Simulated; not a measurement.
# YSi2: from the listed structure to its properties

The task, for YSi2: find the equilibrium cell.

Program: an electronic-structure code. Level of theory: DFT PBE, scalar-relativistic, plane waves, PAW. These are calculated values, not measurements.

## (1) The starting structure

The structure is hexagonal, space group P6/mmm (No. 191). The conventional cell has a = 3.830 Å, b = 3.830 Å, c = 4.140 Å, α = 90.00°, β = 90.00°, γ = 120.00°. Y (site symmetry 6/mmm) is surrounded by 12 Si at 3.03 Å. Si (site symmetry -6m2) has 3 Si at 2.21 Å and 6 Y at 3.03 Å as nearest neighbours.

As a file:

```xyz
3
Lattice="3.8300 0.0000 0.0000 -1.9150 3.3169 0.0000 0.0000 0.0000 4.1400" Properties=species:S:1:pos:R:3 pbc="T T T"
Y     0.0000    0.0000    0.0000
Si    0.0000    2.2113    2.0700
Si    1.9150    1.1056    2.0700
```

The structure comes from the Crystallography Open Database.

(A quick probe on a coarse mesh, which set the mesh and smearing, is not shown.)

## (3) Coarse relaxation

File input.yaml:

```yaml
crystal:
  lattice:
    - [3.83, 0.0, 0.0]
    - [-1.915, 3.3168772965, 0.0]
    - [0.0, 0.0, 4.14]
  atoms:
    - { symbol: "Y", position: [0.0, 0.0, 0.0] }
    - { symbol: Si, position: [0.3333333333, 0.6666666667, 0.5] }
    - { symbol: Si, position: [0.6666666667, 0.3333333333, 0.5] }
basis:
  ecutwfc: 420
kpoints:
  mp_grid: { grid: [6, 6, 6] }
hamiltonian:
  xc: pbe
scf:
  occupations: { method: gaussian, width: 0.1 }
output:
  forces: true
  stress: true
  eigenvalues: true
relax:
  adjacent_minimum: "off"
  f_tol: 0.05
  max_steps: 80
  cell: { stress_tol: 0.5 }
```

Started as:

```
> dft run input.yaml --threads 1 --pin off --max-ram 2560MiB --backend cpu --events-out ev --progress --plain --runs-dir out
```

Further runs follow: relaxing cell and atoms.

What does the calculation give? Wanted: relaxed cell; volume; formation energy.

The runs gave:

| quantity | value |
| --- | --- |
| relaxed cell | a = 4.102 Å, b = 4.102 Å, c = 3.958 Å, α = 90.00°, β = 90.00°, γ = 120.00° |
| space group (0.01 Å) | P6/mmm (No. 191) |
| volume | 19.23 Å³/atom |
| formation energy (elements from runs with the same settings, not shown) | -0.54 eV/atom |

In words: The cell grew by 9.7 % in volume on relaxing. The shape changed too: the edges of the input's cell moved by +7.1, +7.1, -4.4 %.

Wall times with 3 atoms in the input: PBE single point, 2 s; PBE cell relaxation (2 runs), 7.9 to 15 s each. They ran on one thread of Intel Xeon Platinum 8488C (Sapphire Rapids). Each time covers all that its run computed. The hosts were shared with other jobs. The program was a development build.
